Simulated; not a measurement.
**AlIn5As6: a trial structure relaxed**

Where does this trial cell of AlIn5As6 go when cell and atoms are let free?

Program: an electronic-structure code. Level of theory: DFT PBE, scalar-relativistic, plane waves, PAW. These are calculated values, not measurements.

## 1. The structure to begin with

The structure is trigonal, space group P3m1 (No. 156). The conventional cell has a = 4.072 Å, b = 4.072 Å, c = 19.947 Å, α = 90.00°, β = 90.00°, γ = 120.00°. Around Al (site symmetry 3m) lie 4 As at 2.49 Å. In (site symmetry 3m) is surrounded by 4 As at 2.49 Å. As (site symmetry 3m) has 4 In at 2.49 Å as nearest neighbours. Only part of the 12 independent sites is listed.

Coordinates:

```
CELL_PARAMETERS angstrom
4.07163 0.00000 0.00000
-2.03582 3.52614 0.00000
0.00000 0.00000 19.94684
ATOMIC_POSITIONS crystal
Al 0.00000 0.00000 0.50000
In 0.00000 0.00000 0.00000
In 0.33333 0.66667 0.83333
In 0.66667 0.33333 0.66667
In 0.33333 0.66667 0.33333
In 0.66667 0.33333 0.16667
As 0.33333 0.66667 0.95833
As 0.66667 0.33333 0.79167
As 0.00000 0.00000 0.62500
As 0.33333 0.66667 0.45833
As 0.66667 0.33333 0.29167
As 0.00000 0.00000 0.12500
```

The start is an ordering of an alloy on its end members' structure types: elements ordered on the sites of the InAs type, Al/In on In (P3m1, No. 156).

## 2. Probe: one point on a coarse mesh

Input file input.yaml:

```yaml
crystal:
  lattice:
    - [4.07163111, 0.0, 0.0]
    - [-2.03581556, 3.52613598, 0.0]
    - [0.0, 0.0, 19.94683728]
  atoms:
    - { symbol: Al, position: [0.0, 0.0, 0.5] }
    - { symbol: In, position: [0.0, 0.0, 0.0] }
    - { symbol: In, position: [0.33333333, 0.66666667, 0.83333333] }
    - { symbol: In, position: [0.66666667, 0.33333333, 0.66666667] }
    - { symbol: In, position: [0.33333333, 0.66666667, 0.33333333] }
    - { symbol: In, position: [0.66666667, 0.33333333, 0.16666667] }
    - { symbol: As, position: [0.33333333, 0.66666667, 0.95833333] }
    - { symbol: As, position: [0.66666667, 0.33333333, 0.79166667] }
    - { symbol: As, position: [0.0, 0.0, 0.625] }
    - { symbol: As, position: [0.33333333, 0.66666667, 0.45833333] }
    - { symbol: As, position: [0.66666667, 0.33333333, 0.29166667] }
    - { symbol: As, position: [0.0, 0.0, 0.125] }
basis:
  ecutwfc: 420
kpoints:
  mp_grid: { grid: [6, 6, 1] }
hamiltonian:
  xc: pbe
scf:
  occupations: { method: gaussian, width: 0.1 }
  lower_state_search: "off"
output:
  forces: true
  stress: true
  eigenvalues: true
```

Command:

```sh
$ dft run input.yaml --threads 1 --pin off --max-ram 2560MiB --backend cpu --events-out ev --progress --plain --runs-dir out
```

Log:

```text
Warning: RAYON_NUM_THREADS=1 ignored (pool sized by the plan → 1); use --threads N
Engine: dft, x86_64-unknown-linux-gnu
Pseudopotentials: kind: paw
Pseudopotential: Al, paw, valence charge 3, recommended cutoff 420 eV (normal), Al.paw
Pseudopotential: In, paw, valence charge 13, recommended cutoff 420 eV (normal), In.paw
Pseudopotential: As, paw, valence charge 15, recommended cutoff 420 eV (normal), As.paw
Functional definition: PBE
  parameter kappa = 0.804
  parameter beta = 0.06672455060314922
  exchange = pbe_x(kappa = kappa, mu = beta*pi^2/3)
  correlation = pbe_c(beta = beta)
Crystal: 12 atoms, lattice volume = 286.379 Å³
Basis set: ecut = 420 eV, 5539 PW (Γ), exchange–correlation on 60×60×270 points (8 copies of the dense FFT grid, shifted against one another)
Bands: 95, of which v1, the nominal top of the filled ones, is band 79 counted from 1 (78 counted from 0)
Symmetry: 6 space group operations
Space group: P3m1 (ITA 156), of the structure as read, at distance tolerance 6.6e-5 Å
k-points: 7 of 36 (time reversal used)
Non-local potential: Al, projectors of the file, l = 0: 2, l = 1: 2, l = 2: 1
Non-local potential: In, projectors of the file, l = 0: 2, l = 1: 2, l = 2: 2, l = 3: 2
Non-local potential: As, projectors of the file, l = 0: 2, l = 1: 2, l = 2: 3, l = 3: 1
PAW form: soft (Blöchl's): semilocal exchange-correlation on the pseudo side does not see the compensation charge
PAW one-centre angular grid: Al, 110 points (default); XC on 64 Gauss nodes
PAW one-centre angular grid: In, 590 points (default); XC on 64 Gauss nodes
PAW one-centre angular grid: As, 590 points (default); XC on 64 Gauss nodes
Initial density: superposition of atomic densities (neutral atoms: chi_scale 0, normalization atom), corrected by the library's trained network
Initial wavefunctions: pseudopotential atomic-orbital guess
Functional: x = pbe(κ = 0.804, μ = 0.2195149727645171), c = pbe(β = 0.06672455060314922)
SCF iter   1: F=—  HF=-57664.387579 eV  |F-HF|=—  |Δ(HF+E_count)|=         —  Δρ=1.63e-3  dr2=1.81e-2  ethr=1.77e-3  ⟨swp⟩=6.9  Hψ=2737  notcnv=0  defer=3
preconditioner: auto → Resta (q_TF=auto, 2.471 Å⁻¹)  ε∞=3.4  [insulator: Δε(μ)=0.676 eV  Ē_g=13.893 eV  σ=0.100 eV  W_gap=1.00  n_scr=80 (ndim 8)  ℏωp=21.7 eV  f_vac=0.049  D(μ)=0.00/eV (n_scr^D=0)  ε∞_Penn≈3.4]
SCF iter   2: F=—  HF=-57664.381383 eV  |F-HF|=—  |Δ(HF+E_count)|=   6.20e-3  Δρ=7.35e-4  dr2=3.26e-3  ethr=1.15e-5  ⟨swp⟩=2.0  Hψ=850  notcnv=0  defer=5
SCF iter   3: F=—  HF=-57664.380708 eV  |F-HF|=—  |Δ(HF+E_count)|=   6.74e-4  Δρ=2.25e-4  dr2=5.75e-4  ethr=2.06e-6  ⟨swp⟩=2.0  Hψ=766  notcnv=0
automatic band count: iteration 3 solves 92 bands in place of 95: the levels show a gap, and the empty bands left out lie too high to hold charge; the band table lists the bands solved (type scf.n_extra_bands for more)
SCF iter   4: F=—  HF=-57664.380669 eV  |F-HF|=—  |Δ(HF+E_count)|=   3.88e-5  Δρ=1.09e-4  dr2=1.13e-4  ethr=3.64e-7  ⟨swp⟩=2.0  Hψ=1081  notcnv=0
SCF iter   5: F=—  HF=-57664.380677 eV  |F-HF|=—  |Δ(HF+E_count)|=   7.30e-6  Δρ=4.41e-5  dr2=1.03e-5  ethr=7.18e-8  ⟨swp⟩=2.0  Hψ=707  notcnv=0
SCF iter   6: F=—  HF=-57664.380809 eV  |F-HF|=—  |Δ(HF+E_count)|=   1.33e-4  Δρ=1.63e-5  dr2=2.07e-6  ethr=6.54e-9  ⟨swp⟩=2.0  Hψ=1166  notcnv=0
SCF iter   7: F=—  HF=-57664.380810 eV  |F-HF|=—  |Δ(HF+E_count)|=   6.87e-7  Δρ=6.15e-6  dr2=1.29e-7  ethr=1.31e-9  ⟨swp⟩=2.0  Hψ=1158  notcnv=0
SCF iter   8: F=-57664.380810 eV  HF=-57664.380810 eV  |F-HF|=2.43e-8  |Δ(HF+E_count)|=   2.60e-7  Δρ=1.78e-6  dr2=4.36e-8  ethr=6.33e-11  ⟨swp⟩=9.0  Hψ=2512  notcnv=0
SCF 1 converged in 8 iterations: F = -57664.380810 eV  dr2 = 4.36e-8
SCF converged after 8 iterations
Free energy (F): -57664.380810 eV
Harris-Foulkes:  -57664.380810 eV  (|F-HF|=2.43e-8)
Internal energy: -57664.380810 eV  (E = F + TS)
E sigma→0 (E₀):  -57664.380810 eV
Entropy (-TS):   -0.000000 eV (-0.000 meV/atom)
Fermi energy:    9.690545 eV
--- Per-component energies (eV) ---
  E_band       = -1612.799409
  E_kinetic    = 1886.102541
  E_local      = -19247.457101  (includes V_loc(G=0)·N_el)
  E_nonlocal   = -2175.361721
  E_hartree    = 9537.444240
  E_xc         = -1603.015802
  E_vxc        = -1016.850318  (∫ρ·V_xc dr)
  E_paw        = -32257.251984  (= ΣΔE_a)
  E_vpaw       = -134.132457  (= ΣTr[D̂ρ^β])
  E_aug_tail   = 0.000168  (compensation charges beyond the density's cutoff)
  E_ewald      = -13804.841151
  E_smearing   = -0.000000  (= −TS)
  E_closure    = 0.000000  (closes the sum)
  Σ components = -57664.380810   (vs F -57664.380810, Δ=0.00e0)
--- Forces (eV/Å), atoms counted from 1 ---
  atom   1  Al     0.00000000    -0.00000000     0.13279581
  atom   2  In     0.00000000    -0.00000000     0.00427127
  atom   3  In     0.00000000    -0.00000000    -0.00147873
  atom   4  In     0.00000000    -0.00000000    -0.11458619
  atom   5  In     0.00000000    -0.00000000     0.00517653
  atom   6  In     0.00000000    -0.00000000     0.00552030
  atom   7  As    -0.00000000     0.00000000    -0.00317280
  atom   8  As     0.00000000     0.00000000    -0.01090084
  atom   9  As    -0.00000000    -0.00000000    -1.54185040
  atom  10  As     0.00000000     0.00000000     1.53623660
  atom  11  As    -0.00000000     0.00000000    -0.00825243
  atom  12  As    -0.00000000     0.00000000    -0.00377354
  max |Σ_I F_I| component: 1.44e-5 eV/Å
--- Stress (GPa, compression-positive) ---
       14.336593       0.000000       0.000000
        0.000000      14.336593       0.000000
        0.000000       0.000000      14.072852
  P = ⅓ Tr σ = 14.2487 GPa (142.487 kbar)
--- Band table (eV; the first three rows and the last of 7) ---
  k-point 0: bands = ["-25.8124", "-25.8114", "-25.8114", "-25.8087", "-25.8085", "-25.8079", "-25.8069", "-25.8069", "-25.8066", "-25.8066", "-25.8059", "-25.8059", "-25.7984", "-25.7984", "-25.7941", "-25.7941", "-25.7939", "-25.7939", "-25.7932", "-25.7932", "-25.7065", "-25.7065", "-25.6843", "-25.6823", "-25.6823", "-25.6787", "-25.6635", "-25.6635", "-25.6461", "-25.6461", "-5.5948", "-5.5560", "-5.4996", "-5.4422", "-5.4006", "-5.3839", "-5.3839", "-5.3709", "-5.3709", "-5.3538", "-5.3538", "-5.3410", "-5.3410", "-5.3137", "-5.3137", "-5.1982", "-5.1982", "-5.1874", "-5.1874", "-5.1835", "-5.1835", "-5.1778", "-5.1778", "-5.1452", "-5.1452", "-3.4642", "-3.1644", "-2.9474", "-2.2367", "-2.0794", "-1.5204", "2.9003", "4.0817", "4.2747", "6.7140", "6.8931", "8.0840", "8.0840", "8.2983", "8.2983", "8.4345", "8.4345", "8.8588", "8.8588", "9.0230", "9.0230", "9.2975", "9.3430", "9.3430", "10.0281", "10.6977", "10.8700", "10.8739", "11.1118", "11.1870", "13.2284", "13.2284", "13.2827", "13.6191", "13.6191", "13.8810", "13.8810"]
  k-point 1: bands = ["-25.8124", "-25.8115", "-25.8113", "-25.8086", "-25.8084", "-25.8079", "-25.8070", "-25.8068", "-25.8068", "-25.8065", "-25.8060", "-25.8058", "-25.7984", "-25.7983", "-25.7941", "-25.7940", "-25.7939", "-25.7937", "-25.7932", "-25.7930", "-25.7066", "-25.7063", "-25.6842", "-25.6823", "-25.6822", "-25.6786", "-25.6636", "-25.6635", "-25.6461", "-25.6458", "-5.6105", "-5.5792", "-5.5334", "-5.4845", "-5.4212", "-5.4058", "-5.3672", "-5.3572", "-5.3528", "-5.3389", "-5.3338", "-5.3286", "-5.3189", "-5.3069", "-5.2929", "-5.2113", "-5.2017", "-5.1989", "-5.1902", "-5.1897", "-5.1833", "-5.1801", "-5.1728", "-5.1552", "-5.1429", "-3.1405", "-2.8586", "-2.6682", "-1.9855", "-1.8490", "-1.3212", "3.0690", "4.1092", "4.2983", "6.0050", "6.3184", "6.5849", "6.6420", "7.0602", "7.2218", "7.6114", "7.7372", "7.8159", "8.0544", "8.0698", "8.3308", "8.7648", "8.9108", "8.9646", "11.3781", "11.7972", "11.8401", "11.9343", "12.0534", "12.1754", "12.4843", "13.1672", "13.4920", "13.6263", "13.7721", "13.7735", "14.0388"]
  k-point 2: bands = ["-25.8123", "-25.8116", "-25.8111", "-25.8085", "-25.8082", "-25.8078", "-25.8070", "-25.8069", "-25.8066", "-25.8063", "-25.8062", "-25.8056", "-25.7985", "-25.7980", "-25.7942", "-25.7939", "-25.7937", "-25.7934", "-25.7933", "-25.7927", "-25.7068", "-25.7060", "-25.6840", "-25.6825", "-25.6821", "-25.6783", "-25.6638", "-25.6635", "-25.6461", "-25.6453", "-5.6533", "-5.6309", "-5.6003", "-5.5701", "-5.4936", "-5.3949", "-5.3399", "-5.3367", "-5.3225", "-5.3160", "-5.2988", "-5.2941", "-5.2784", "-5.2740", "-5.2553", "-5.2394", "-5.2249", "-5.2054", "-5.1900", "-5.1872", "-5.1817", "-5.1716", "-5.1669", "-5.1628", "-5.1340", "-2.3018", "-2.0772", "-1.9436", "-1.4193", "-1.2795", "-0.9170", "3.1568", "3.4844", "3.6773", "3.9766", "4.6659", "4.7589", "5.3801", "5.9170", "6.4303", "6.8622", "7.1066", "7.1418", "7.2362", "7.8283", "7.8776", "7.9674", "8.0002", "8.4044", "11.0506", "11.1303", "11.2682", "11.4813", "11.7640", "12.0871", "12.1659", "12.3384", "13.4699", "14.0372", "14.1044", "14.3110", "14.3885"]
  k-point 6: bands = ["-25.8120", "-25.8115", "-25.8114", "-25.8083", "-25.8081", "-25.8076", "-25.8069", "-25.8068", "-25.8067", "-25.8066", "-25.8059", "-25.8059", "-25.7982", "-25.7981", "-25.7940", "-25.7938", "-25.7937", "-25.7935", "-25.7929", "-25.7929", "-25.7065", "-25.7062", "-25.6838", "-25.6824", "-25.6821", "-25.6780", "-25.6638", "-25.6636", "-25.6456", "-25.6454", "-5.6486", "-5.6418", "-5.6418", "-5.6329", "-5.5239", "-5.3797", "-5.3149", "-5.3110", "-5.3071", "-5.3029", "-5.2915", "-5.2855", "-5.2830", "-5.2603", "-5.2568", "-5.2142", "-5.2080", "-5.2073", "-5.2059", "-5.1980", "-5.1820", "-5.1780", "-5.1757", "-5.1552", "-5.1535", "-1.1858", "-0.9914", "-0.9894", "-0.9893", "-0.9840", "-0.8958", "3.1224", "3.1394", "3.1441", "3.1769", "3.2299", "3.7927", "5.2901", "5.2994", "5.3344", "5.6466", "5.6559", "5.6911", "6.8212", "6.8223", "6.8259", "7.3044", "7.3123", "7.3470", "11.6251", "11.6752", "11.6830", "13.0137", "13.0475", "13.1815", "13.4827", "13.5089", "13.5105", "14.9016", "14.9652", "15.0104", "15.3418"]
```

Run time: 17 s. Hardware: 1 thread of Intel Xeon Platinum 8375C at 2.90GHz (Ice Lake), shared host; peak memory 0.63 GiB.

Read-out: pressure 14.2 GPa, largest force 1.54 eV/Å, gap on this mesh 0.69 eV. A cheap, loose relaxation comes first.

(Continued in part 2 of 4.)
